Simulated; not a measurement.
# Lu2PN: a single-point run

Wanted: a converged single-point run for Lu2PN, and a check of what comes out. The structure is shown as the input types it. The cell is built on a prototype (ordering on rocksalt) and needn't be the phase found in nature.

Program: an electronic-structure code. Level of theory: density functional or hybrid calculation with the settings of its input, plane waves (as first typed). These are calculated values, not measurements.

1 further run of the same task is left out (for a known fault of the program).

## 1. The structure to begin with

It takes space group R-3m (No. 166, trigonal). The conventional cell has a = 3.585 Å, b = 3.585 Å, c = 18.099 Å, α = 90.00°, β = 90.00°, γ = 120.00°. Around N (site symmetry -3m) lie 6 Lu at 2.45 Å. Around P (site symmetry -3m) lie 6 Lu at 2.68 Å. Lu (site symmetry 3m) has 3 N at 2.45 Å and 3 P at 2.68 Å as nearest neighbours.

As a file:

```
CELL_PARAMETERS angstrom
1.79246 1.03488 6.03304
-1.79246 1.03488 6.03304
0.00000 -2.06976 6.03304
ATOMIC_POSITIONS crystal
N 0.00000 0.00000 0.00000
P 0.50000 0.50000 0.50000
Lu 0.26084 0.26084 0.26084
Lu 0.73916 0.73916 0.73916
```

## 2. Running it

input.yaml reads:

```yaml
crystal:
  lattice:
    - [1.7924633145, 1.0348791771, 6.0330353937]
    - [-1.7924633145, 1.0348791771, 6.0330353937]
    - [0.0, -2.0697583543, 6.0330353937]
  atoms:
    - { symbol: "N", position: [1.0, 0.0, 0.0] }
    - { symbol: P, position: [0.5, 0.5, 0.5] }
    - { symbol: Lu, position: [0.2608427802, 0.2608427802, 0.2608427802] }
    - { symbol: Lu, position: [0.7391572198, 0.7391572198, 0.7391572198] }
kpoints:
  mp_grid: { grid: [4, 4, 4] }
hamiltonian:
  xc: hse06
scf:
  occupations: { method: fermi_dirac, width: 0.02 }
  n_extra_bands: 5
  convergence: { dr2_threshold: 0.01 }
  max_iter: 67
output:
  forces: true
  stress: true
  eigenvalues: true
```

Launch:

```sh
$ dft run input.yaml --threads 4 --pin off --max-ram 3686MiB --backend cpu --events-out ev --progress --plain --runs-dir out
```

**Question.** How will this run end, and is anything wrong with its input?

The run converged and reported no error, with warnings (filled band counts differ across k points, force scf threshold loose, stress exchange threshold loose). Its log warns: «scf.convergence.dr2_threshold = 1e-2 eV is looser than this run's default, which is 1e-7 eV or tighter. The error in the forces grows as the threshold's square root ...»

The threshold asked is loose, but the program put off the close and ended at dr2 = 1.9e-10, so little accuracy was lost here.

To check: delete scf.convergence.dr2_threshold (the default then holds).

Timing: two timed runs behind this (inputs of 4 atoms) needed 22 s of wall time each, on 4 threads of Arm Neoverse V1. Of these: HSE06 single point, 22 s. The hosts were shared with other jobs. The program was a development build.
